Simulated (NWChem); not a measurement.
C$_{6}$H$_{5}$O, doublet; SMILES c1c(O)cc[c]c1

```xyz
12

O     -0.0653    -2.2459     0.0000
C     -0.0075    -0.8837     0.0000
C     -1.2322    -0.1820     0.0000
C     -1.2373     1.2259     0.0000
C     -0.0087     1.8676     0.0000
C      1.2204     1.2326     0.0000
C      1.2146    -0.1785     0.0000
H      0.8460    -2.5925     0.0000
H     -2.1706    -0.7566     0.0000
H     -2.1919     1.7756     0.0000
H      2.1747     1.7829     0.0000
H      2.1683    -0.7340     0.0000
```
Atoms are numbered in this order, from 1.

All runs: NWChem. Spin-unrestricted. In the optimisation the excess spin sits in a' (Cs, its own frame). Structure relaxed at the PBE-D3(BJ)/def2-SVP, spin-unrestricted level. Not confirmed as a minimum by frequencies. No stability test was run on the SCF state. Total energies compare along this basis series because the functional is fixed.

| level | basis functions | energy (Ha) | highest occupied level (eV) | lowest empty minus highest occupied level, either spin (eV) | dipole (D) | <S²> | relative time |
|---|---|---|---|---|---|---|---|
| B3LYP/def2-SVP | 123 | -306.5595 | -6.16 | 3.88 | 1.62 | 0.758 | 1 |
| B3LYP/def2-SVPD | 183 | -306.5788 | -6.38 | 3.81 | 1.50 | 0.758 | 2 |
| B3LYP/def2-TZVP | 247 | -306.9002 | -6.30 | 3.79 | 1.57 | 0.758 | 4 |
| B3LYP/def2-TZVPP | 287 | -306.9034 | -6.31 | 3.79 | 1.55 | 0.758 | 5 |

The last column is a rough cost ratio, cheapest run = 1.
